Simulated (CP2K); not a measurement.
# CH7AlSeSi (SMILES [CH3][AlH][SiH2][SeH]): PM6

Aim: the vertical singlet–triplet gap of CH7AlSeSi at PM6, from 2 runs. 

Program for the calculation: CP2K 2026.2.

1 further run of the same task is left out (set aside as unsound or not needed).

## Step 1: The molecule

CH7AlSeSi has 11 atoms, charge 0, and is taken as a singlet. SMILES: `[CH3][AlH][SiH2][SeH]`. Geometry: a rough force-field guess. This is one conformer, not always the lowest.

Bond lengths: C1–Al2 1.938 Å, Al2–Si3 2.337 Å, Si3–Se4 2.227 Å, C1–H5 1.121 Å, C1–H6 1.172 Å, C1–H7 1.116 Å, Al2–H8 1.607 Å, Si3–H9 1.520 Å, Si3–H10 1.501 Å, Se4–H11 1.517 Å. Some angles: C1–Al2–Si3 118.6°, Al2–Si3–Se4 111.4°, C1–Al2–H8 121.2°, Si3–Al2–H8 120.1°, Al2–C1–H5 111.2°, Al2–C1–H6 110.8°, Al2–C1–H7 112.8°, Al2–Si3–H9 110.2°, Al2–Si3–H10 110.0°, Se4–Si3–H9 111.2°.

## Step 2: Energy and forces at PM6

File mol.inp:

```
&GLOBAL
   PROJECT_NAME mol
   RUN_TYPE ENERGY_FORCE
   PRINT_LEVEL MEDIUM
&END GLOBAL

&FORCE_EVAL
   METHOD QS
   &DFT
      &QS
         METHOD PM6
         EPS_DEFAULT 1.0E-10
         &SE
            &COULOMB
               CUTOFF [angstrom] 50
               RC_RANGE [angstrom] 0
            &END COULOMB
            &EXCHANGE
               CUTOFF [angstrom] 50
               RC_RANGE [angstrom] 0
            &END EXCHANGE
         &END SE
      &END QS
      &POISSON
         PERIODIC NONE
         POISSON_SOLVER ANALYTIC
      &END POISSON
      &SCF
         SCF_GUESS ATOMIC
         EPS_SCF 1.0E-07
         MAX_SCF 40
         &OT
            MINIMIZER DIIS
            PRECONDITIONER FULL_ALL
         &END OT
         &OUTER_SCF
            EPS_SCF 1.0E-07
            MAX_SCF 5
         &END OUTER_SCF
      &END SCF
      &PRINT
         &MOMENTS
            PERIODIC F
            REFERENCE COM
            MAX_MOMENT 1
         &END MOMENTS
         &MO_CUBES
            NLUMO 5
            NHOMO -1
            WRITE_CUBE F
         &END MO_CUBES
         &HIRSHFELD OFF
         &END HIRSHFELD
      &END PRINT
   &END DFT
   &SUBSYS
      &CELL
         ABC 20.2 22.6 20.4
         PERIODIC NONE
      &END CELL
      &COORD
         C     -0.947600     2.032200    -0.136600
         Al    -0.022200     0.531900    -0.940800
         Si     0.812600    -1.147200     0.453800
         Se    -0.029300    -3.138400    -0.080900
         H     -1.878000     1.698400     0.391800
         H     -1.328100     2.775400    -0.958900
         H     -0.296800     2.625100     0.548700
         H      0.213000     0.451400    -2.528300
         H      0.536500    -0.805300     1.909000
         H      2.305500    -1.232200     0.319500
         H      0.699900    -3.848400     1.043400
      &END COORD
      &TOPOLOGY
         &CENTER_COORDINATES
         &END CENTER_COORDINATES
      &END TOPOLOGY
   &END SUBSYS
   &PRINT
      &FORCES ON
      &END FORCES
   &END PRINT
&END FORCE_EVAL
```

The run is started by

```
$ OMP_NUM_THREADS=1 cp2k.psmp mol.inp > mol.out
```

What it wrote:

```text
CP2K| version string:                                       CP2K version 2026.2
[...]
 GLOBAL| Method name                                                        CP2K
[...]
 GLOBAL| Run type                                                   ENERGY_FORCE
[...]
                             - Atoms:                                         11
[...]
                             - Spherical basis functions:                     33
[...]
 Number of electrons:                                                         24
[...]
     1 OT DIIS     0.15E+00    0.0     0.30573201       -13.0107504148 -1.30E+01
[...]
     9 OT DIIS     0.15E+00    0.0     0.00000006       -17.8412840544 -3.16E-12
  *** SCF run converged in     9 steps ***
  Core-core repulsion energy [eV]:                           1038.97528662089326
  Core Hamiltonian energy [eV]:                              -724.62535926403928
  Two-electron integral energy [eV]:                        -1599.67191250821361
  Electronic energy [eV]:                                   -1524.46131551814619
  Total energy [eV]:                                         -485.48602889725277
  Atomic reference energy [eV]:                               483.42284877947696
  Heat of formation [kcal/mol]:                               -47.57806756139333
[...]
 SE_DIPOLE| Moment [Debye]         -0.15219362       0.38785700      -0.85962981
 SE_DIPOLE| Derivative [a.u.]       0.00000000       0.00000000       0.00000000
 *** WARNING in qs_scf_post_se.F:140 :: Printing of MO cube files not ***
 *** implemented for Semi-Empirical method.                           ***
 ENERGY| Total FORCE_EVAL ( QS ) energy [hartree]            -17.841284054367819
 FORCES| Atomic forces [hartree/bohr]
 FORCES|   Atom     x               y               z               |f|
 FORCES|      1 -2.41343818E-02  3.47946105E-02 -1.41353171E-02   4.46423621E-02
 FORCES|      2  3.76385212E-02 -7.45886782E-02  4.08428701E-02   9.29960710E-02
 FORCES|      3 -2.12185626E-02  6.38972236E-02 -3.32278577E-02   7.50811102E-02
 FORCES|      4 -6.31743822E-03 -1.91527224E-02  2.94665072E-04   2.01698693E-02
 FORCES|      5  1.53629329E-02  2.56058958E-03 -4.04536923E-03   1.60916543E-02
 FORCES|      6  1.34681210E-02 -2.26388979E-02  2.29708817E-02   3.49509855E-02
 FORCES|      7 -7.60306330E-03 -1.09442048E-02 -7.29939390E-03   1.51941878E-02
 FORCES|      8 -4.34142543E-03  4.49897708E-03  1.18284323E-02   1.33791099E-02
 FORCES|      9  7.08572337E-04  2.66119145E-03 -5.23181154E-03   5.91234866E-03
 FORCES|     10  2.48341866E-03  6.87478360E-03 -9.56292599E-04   7.37187312E-03
 FORCES|     11 -6.04669478E-03  1.20371275E-02 -1.10408071E-02   1.74170714E-02
 FORCES| Sum    -1.04083409E-16  2.77555756E-17  2.35922393E-16
 FORCES| Total atomic force                                       2.59351313E-16
[...]
```

It took 1.3 s on 1 thread of Intel Xeon 6975P-C (Granite Rapids), shared host; peak memory 0.18 GiB.

## Step 3: The triplet, same level

File calc.inp:

```
&GLOBAL
    PROJECT calc
    RUN_TYPE ENERGY_FORCE
    PRINT_LEVEL MEDIUM
&END

&FORCE_EVAL
    METHOD QUICKSTEP
    &DFT
        MULTIPLICITY 3
        UNRESTRICTED_KOHN_SHAM T
        &QS
            METHOD PM6
            EPS_DEFAULT 1.0E-10
            &SE
                &COULOMB
                    CUTOFF [angstrom] 50
                    RC_RANGE [angstrom] 0
                &END
                &EXCHANGE
                    CUTOFF [angstrom] 50
                    RC_RANGE [angstrom] 0
                &END
            &END
        &END
        &POISSON
            PERIODIC NONE
            POISSON_SOLVER ANALYTIC
        &END
        &SCF
            SCF_GUESS ATOMIC
            EPS_SCF 1.0E-07
            MAX_SCF 80
            ADDED_MOS 2
            &DIAGONALIZATION
                ALGORITHM STANDARD
            &END
            &MIXING
                METHOD DIRECT_P_MIXING
                ALPHA 0.4
            &END
        &END
        &PRINT
            &MOMENTS
                PERIODIC F
                REFERENCE COM
                MAX_MOMENT 1
            &END
            &MO ON
                ENERGIES T
                OCCUPATION_NUMBERS T
                NDIGITS 6
                &EACH
                    QS_SCF 0
                &END
                ADD_LAST NUMERIC
            &END
            &HIRSHFELD OFF
            &END
        &END
    &END
    &SUBSYS
        &CELL
            ABC 20.2 22.6 20.4
            PERIODIC NONE
        &END
        &COORD
            C     -0.947600     2.032200    -0.136600
            Al    -0.022200     0.531900    -0.940800
            Si     0.812600    -1.147200     0.453800
            Se    -0.029300    -3.138400    -0.080900
            H     -1.878000     1.698400     0.391800
            H     -1.328100     2.775400    -0.958900
            H     -0.296800     2.625100     0.548700
            H      0.213000     0.451400    -2.528300
            H      0.536500    -0.805300     1.909000
            H      2.305500    -1.232200     0.319500
            H      0.699900    -3.848400     1.043400
        &END
        &TOPOLOGY
            &CENTER_COORDINATES
            &END
        &END
    &END
    &PRINT
        &FORCES ON
        &END
    &END
&END
```

The run is started by

```
$ OMP_NUM_THREADS=1 cp2k.psmp -i calc.inp > calc.out 2>&1
```

What it wrote:

```text
CP2K| version string:                                       CP2K version 2026.2
[...]
 GLOBAL| Method name                                                        CP2K
[...]
 GLOBAL| Run type                                                   ENERGY_FORCE
[...]
                             - Atoms:                                         11
[...]
                             - Spherical basis functions:                     33
[...]
 Number of electrons:                                                         13
[...]
     1 P_Mix/Diag. 0.40E+00    0.0     0.50680574       -12.2230618835 -1.22E+01
[...]
    23 DIIS/Diag.  0.72E-07    0.0     0.00000005       -17.7596390340 -2.56E-13
  *** SCF run converged in    23 steps ***
  Core-core repulsion energy [eV]:                           1038.97528662089326
  Core Hamiltonian energy [eV]:                              -718.12353796639741
  Two-electron integral energy [eV]:                        -1608.23220712668535
  Electronic energy [eV]:                                   -1522.23964152974008
  Total energy [eV]:                                         -483.26435490884666
  Atomic reference energy [eV]:                               483.42284877947696
  Heat of formation [kcal/mol]:                                 3.65495577431375
[...]
 SE_DIPOLE| Moment [Debye]          0.51565519       3.56830913      -0.63042961
 SE_DIPOLE| Derivative [a.u.]       0.00000000       0.00000000       0.00000000
 ENERGY| Total FORCE_EVAL ( QS ) energy [hartree]            -17.759639034029171
 FORCES| Atomic forces [hartree/bohr]
 FORCES|   Atom     x               y               z               |f|
 FORCES|      1 -2.76822334E-02  3.57720931E-02 -1.48512009E-02   4.76078445E-02
 FORCES|      2  4.42692542E-02 -7.31769489E-02  4.58422455E-02   9.70368187E-02
 FORCES|      3 -3.16859250E-02  8.14695241E-02 -4.70277067E-02   9.92617066E-02
 FORCES|      4 -1.72651918E-03 -2.59365163E-02  5.49987632E-03   2.65693881E-02
 FORCES|      5  1.56338885E-02  2.73829974E-03 -4.04704038E-03   1.63797219E-02
 FORCES|      6  1.34865219E-02 -2.26390616E-02  2.31370027E-02   3.50675673E-02
 FORCES|      7 -7.21383870E-03 -1.16066691E-02 -7.58457263E-03   1.56294587E-02
 FORCES|      8 -4.94859307E-03  3.92580138E-03  1.16895366E-02   1.32870522E-02
 FORCES|      9 -1.04022117E-03  2.82769414E-03  2.11587745E-03   3.68169140E-03
 FORCES|     10  9.35780843E-03  2.27298092E-03 -3.27620407E-03   1.01719484E-02
 FORCES|     11 -8.45014252E-03  4.35280258E-03 -1.14978139E-02   1.49181609E-02
 FORCES| Sum     2.63677968E-16 -4.80518403E-16  3.67761377E-16
 FORCES| Total atomic force                                       6.60054874E-16
[...]
```

Run time: 1 s. Hardware: 1 thread of Intel Xeon 6975P-C (Granite Rapids), shared host; peak memory 0.18 GiB.

## Step 4: Results

Level: PM6.

| quantity | value |
| --- | --- |
| singlet: total energy | -17.84128 Eh |
| singlet: dipole moment | 0.96 D |
| singlet: heat of formation at this unrelaxed shape | -47.6 kcal/mol |
| singlet: largest force on an atom | 4.782 eV/Å |
| triplet: total energy | -17.75964 Eh |
| triplet: dipole moment | 3.66 D |
| triplet: HOMO energy (highest over α and β) | -6.77 eV |
| triplet: LUMO energy (lowest over α and β) | -3.68 eV |
| triplet: heat of formation at this unrelaxed shape | 3.7 kcal/mol |
| triplet: largest force on an atom | 5.104 eV/Å |
| vertical energy of the triplet above the singlet | 2.222 eV |

At this shape the triplet lies 2.22 eV (51 kcal/mol) above the singlet. The largest force (singlet) is 4.78 eV/Å: the shape isn't a stationary point for this species at this level.
